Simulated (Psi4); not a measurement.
# GeH3O2F (SMILES [OH][GeH]([OH])[F]) at DSD-PBEP86/def2-SVP (density fitting for correlation)

Aim: the vertical singlet–triplet gap of GeH3O2F at DSD-PBEP86/def2-SVP (density fitting for correlation), from 2 runs. The job is set up through a Python script.

The results are computed with Psi4 1.11.

2 further runs of the same task are left out: 2 set aside as unsound or not needed. Runs told in other sessions of the task aren't counted.

## Step 1: Starting point

GeH3O2F: 7 atoms, total charge 0, spin state singlet. As SMILES, `[OH][GeH]([OH])[F]`. Geometry: relaxed at PBE0-D4/def2-TZVP. This is one conformer, not always the lowest.

Bond lengths: O1–Ge2 1.758 Å, Ge2–O3 1.748 Å, Ge2–F4 1.736 Å, O1–H5 0.961 Å, Ge2–H6 1.522 Å, O3–H7 0.961 Å. Angles: O1–Ge2–O3 108.4°, O1–Ge2–F4 104.7°, O3–Ge2–F4 110.1°, O1–Ge2–H6 116.0°, O3–Ge2–H6 108.9°, F4–Ge2–H6 108.5°, Ge2–O1–H5 112.4°, Ge2–O3–H7 112.8°.

## Step 2: A single-point energy at DSD-PBEP86/def2-SVP (density fitting for correlation)

Input file fgeh3o2.xyz:

```xyz
7
FGeH3O2
O     -0.352900     1.140300    -0.859300
Ge    -0.107500    -0.026800     0.432400
O      1.518200    -0.656000     0.307600
F     -1.260300    -1.284500     0.113200
H     -1.209200     1.041800    -1.283900
H     -0.331400     0.485800     1.847500
H      1.804400    -0.768700    -0.603100
```

Input file job.py:

```python
import psi4

psi4.set_memory(2200000000)
psi4.set_num_threads(1)
psi4.core.set_output_file('psi4.out', False)

with open('fgeh3o2.xyz') as f:
    atoms = ''.join(f.readlines()[2:])
geom = psi4.geometry('0 1\n' + atoms + 'symmetry c1')

psi4.set_options({
    'basis': 'def2-SVP',
    'reference': 'rks',
    'puream': True,
    'e_convergence': 1e-09,
    'd_convergence': 1e-08,
    'scf_type': 'pk',
    'dft_radial_points': 99,
    'dft_spherical_points': 590,
    'num_frozen_docc': 12,
})

e = psi4.energy('DSD-PBEP86', molecule=geom)
print(f'DSD-PBEP86 energy: {e:.10f} Eh')
for k, v in sorted(psi4.core.scalar_variables().items()):
    print(f'{k:45s} {v:18.10f}')
```

The run is started by

```sh
$ python job.py
```

psi4.out:

```text
[...]
  Running in c1 symmetry.
[...]
  Nuclear repulsion =  327.327915065786726
[...]
  Multiplicity = 1
[...]
  Nalpha       = 30
  Nbeta        = 30
[...]
    Number of basis functions: 89
[...]
   @RKS iter   1: -2326.06513084812241   -3.30920e+00   2.41680e-02 DIIS/ADIIS
[...]
   @RKS iter  12: -2327.05961833654237   -9.09495e-12   5.57323e-09 DIIS
[...]
    Orbital Energies [Eh]
    ---------------------
    Doubly Occupied:
       1A   -402.992231     2A    -51.360296     3A    -45.606212
       4A    -45.605509     5A    -45.605102     6A    -25.703346
       7A    -20.075255     8A    -20.073115     9A     -6.918063
      10A     -4.964451    11A     -4.963060    12A     -4.961118
      13A     -1.571976    14A     -1.565131    15A     -1.558345
      16A     -1.555198    17A     -1.554450    18A     -1.385153
      19A     -1.220022    20A     -1.197989    21A     -0.721101
      22A     -0.635550    23A     -0.616811    24A     -0.575289
      25A     -0.564167    26A     -0.514495    27A     -0.502686
      28A     -0.475925    29A     -0.462317    30A     -0.445078
[...]
  @RKS Final Energy: -2327.05961833654237
   => Energetics <=
    Nuclear Repulsion Energy =            327.3279150657867262
    One-Electron Energy =               -3895.3051275536668072
    Two-Electron Energy =                1271.5407120964639489
    DFT Exchange-Correlation Energy =     -30.6231179451263102
    Empirical Dispersion Energy =           0.0000000000000000
    VV10 Nonlocal Energy =                  0.0000000000000000
    Total Energy =                      -2327.0596183365428260
[...]
 Multipole Moments:
 ------------------------------------------------------------------------------------
     Multipole            Electronic (a.u.)      Nuclear  (a.u.)        Total (a.u.)
 ------------------------------------------------------------------------------------
 L = 1.  Multiply by 2.5417464519 to convert [e a0] to [Debye]
 Dipole X            :         -1.8942649            1.6887256           -0.2055394
 Dipole Y            :         -0.7624258            1.1295519            0.3671262
 Dipole Z            :          2.4582346           -2.7204787           -0.2622441
 Magnitude           :                                                    0.4957822
[...]
```

On the terminal:

```text
DSD-PBEP86 energy: -2327.4712027120 Eh
CURRENT ENERGY                                  -2327.4712027120
CURRENT REFERENCE ENERGY                        -2327.0596183365
DD SOLVATION ENERGY                                 0.0000000000
DFT FUNCTIONAL TOTAL ENERGY                     -2327.0596183365
DFT TOTAL ENERGY                                -2327.4712027120
DFT VV10 ENERGY                                     0.0000000000
DFT XC ENERGY                                     -30.6231179451
DOUBLE-HYBRID CORRECTION ENERGY                    -0.4115843755
DSD-PBEP86 DOUBLE-HYBRID CORRECTION ENERGY         -0.4115843755
DSD-PBEP86 TOTAL ENERGY                         -2327.4712027120
GRID ELECTRONS ALPHA                               30.0000000595
GRID ELECTRONS BETA                                30.0000000595
GRID ELECTRONS TOTAL                               60.0000001190
NUCLEAR REPULSION ENERGY                          327.3279150658
ONE-ELECTRON ENERGY                             -3895.3051275537
PCM POLARIZATION ENERGY                             0.0000000000
PE ENERGY                                           0.0000000000
SCF ITERATION ENERGY                            -2327.0596183365
SCF ITERATIONS                                     12.0000000000
SCF TOTAL ENERGY                                -2327.0596183365
TWO-ELECTRON ENERGY                              1271.5407120965
XC GRID RADIAL POINTS                              99.0000000000
XC GRID SPHERICAL POINTS                          590.0000000000
XC GRID TOTAL POINTS                           390019.0000000000
```

Wall time 9 s (1 thread of AMD EPYC 9R45 (Zen 5), shared host); peak memory 1.1 GiB.

## Step 3: The triplet

fgeh3o2.xyz is that of step 2.

Input file calc.py:

```python
import psi4

psi4.set_memory('2200 MB')
psi4.set_num_threads(1)
psi4.set_output_file('psi4.out', False)

with open('fgeh3o2.xyz') as f:
    atoms = ''.join(f.readlines()[2:])
geom = psi4.geometry('0 3\n' + atoms + 'symmetry c1\nno_reorient\nno_com')

options = {'reference': 'uks', 'puream': True, 'e_convergence': 1e-09, 'd_convergence': 1e-08, 'scf_type': 'pk', 'dft_radial_points': 99, 'dft_spherical_points': 590, 'num_frozen_docc': 12, 'maxiter': 100}
psi4.set_options(options)

result = psi4.energy("dsd-pbep86/def2-SVP")
print(f'total energy {result:.8f} hartree = {result * 27.211386:.5f} eV')
for k, v in sorted(psi4.core.scalar_variables().items()):
    print(f'{k:45s} {v:18.10f}')
```

The run is started by

```sh
$ python calc.py
```

psi4.out:

```text
[...]
  Running in c1 symmetry.
[...]
  Nuclear repulsion =  327.327915065786726
[...]
  Multiplicity = 3
[...]
  Nalpha       = 31
  Nbeta        = 29
[...]
    Number of basis functions: 89
[...]
   @UKS iter   1: -2325.61899252835383   -2.86306e+00   2.47999e-02 ADIIS/DIIS
[...]
   @UKS iter  24: -2326.78410224008621   -9.54969e-12   7.01973e-09 DIIS
[...]
   @S^2 Observed:                2.006795099E+00
[...]
    Orbital Energies [Eh]
    ---------------------
    Alpha Occupied:
       1A   -403.002707     2A    -51.372557     3A    -45.618314
       4A    -45.617000     5A    -45.616581     6A    -25.696107
       7A    -20.261389     8A    -20.084698     9A     -6.930491
      10A     -4.977706    11A     -4.973335    12A     -4.971820
      13A     -1.586423    14A     -1.578068    15A     -1.570332
      16A     -1.566367    17A     -1.565839    18A     -1.417813
      19A     -1.376863    20A     -1.222658    21A     -0.809240
      22A     -0.729569    23A     -0.715951    24A     -0.667654
      25A     -0.604014    26A     -0.566019    27A     -0.553656
      28A     -0.521831    29A     -0.495761    30A     -0.470283
      31A     -0.133406
[...]
  @UKS Final Energy: -2326.78410224008621
   => Energetics <=
    Nuclear Repulsion Energy =            327.3279150657867262
    One-Electron Energy =               -3893.3725029976340011
    Two-Electron Energy =                1269.8590651718318441
    DFT Exchange-Correlation Energy =     -30.5985794800708284
    Empirical Dispersion Energy =           0.0000000000000000
    VV10 Nonlocal Energy =                  0.0000000000000000
    Total Energy =                      -2326.7841022400862130
  UHF NO Occupations:
  HONO-2 :   29  A 1.9983976
  HONO-1 :   30  A 1.0000000
[...]
 Multipole Moments:
 ------------------------------------------------------------------------------------
     Multipole            Electronic (a.u.)      Nuclear  (a.u.)        Total (a.u.)
 ------------------------------------------------------------------------------------
 L = 1.  Multiply by 2.5417464519 to convert [e a0] to [Debye]
 Dipole X            :         10.3360540           -9.8199618            0.5160922
 Dipole Y            :         15.3819146          -14.7111399            0.6707747
 Dipole Z            :        -19.9961214           19.6578760           -0.3382454
 Magnitude           :                                                    0.9114273
[...]
```

On the terminal:

```text
total energy -2327.17922320 hartree = -63325.77213 eV
CURRENT ENERGY                                  -2327.1792232006
CURRENT REFERENCE ENERGY                        -2326.7841022401
DD SOLVATION ENERGY                                 0.0000000000
DFT FUNCTIONAL TOTAL ENERGY                     -2326.7841022401
DFT TOTAL ENERGY                                -2327.1792232006
DFT VV10 ENERGY                                     0.0000000000
DFT XC ENERGY                                     -30.5985794801
DOUBLE-HYBRID CORRECTION ENERGY                    -0.3951209605
DSD-PBEP86 DOUBLE-HYBRID CORRECTION ENERGY         -0.3951209605
DSD-PBEP86 TOTAL ENERGY                         -2327.1792232006
GRID ELECTRONS ALPHA                               30.9999999808
GRID ELECTRONS BETA                                28.9999999009
GRID ELECTRONS TOTAL                               59.9999998817
NUCLEAR REPULSION ENERGY                          327.3279150658
ONE-ELECTRON ENERGY                             -3893.3725029976
PCM POLARIZATION ENERGY                             0.0000000000
PE ENERGY                                           0.0000000000
SCF ITERATION ENERGY                            -2326.7841022401
SCF ITERATIONS                                     24.0000000000
SCF TOTAL ENERGY                                -2326.7841022401
TWO-ELECTRON ENERGY                              1269.8590651718
XC GRID RADIAL POINTS                              99.0000000000
XC GRID SPHERICAL POINTS                          590.0000000000
XC GRID TOTAL POINTS                           390019.0000000000
```

Run time: 22 s. Hardware: 1 thread of AMD EPYC 9R45 (Zen 5), shared host; peak memory 1.1 GiB.

## Step 4: What came out

Level: DSD-PBEP86/def2-SVP (density fitting for correlation), 12 core orbitals frozen.

| quantity | value |
| --- | --- |
| singlet: total energy | -2327.47120 Eh |
| singlet: HOMO energy (SCF part's orbitals) | -12.11 eV |
| singlet: LUMO energy (SCF part's orbitals) | 2.65 eV |
| singlet: HOMO–LUMO gap (SCF part's orbitals) | 14.76 eV |
| triplet: total energy | -2327.17922 Eh |
| triplet: HOMO energy (SCF part's orbitals) (highest over α and β) | -3.63 eV |
| triplet: LUMO energy (SCF part's orbitals) (lowest over α and β) | -3.58 eV |
| triplet: ⟨S²⟩ | 2.007 |
| vertical energy of the triplet above the singlet | 7.945 eV |

At this shape the triplet lies 7.95 eV (183 kcal/mol) above the singlet.
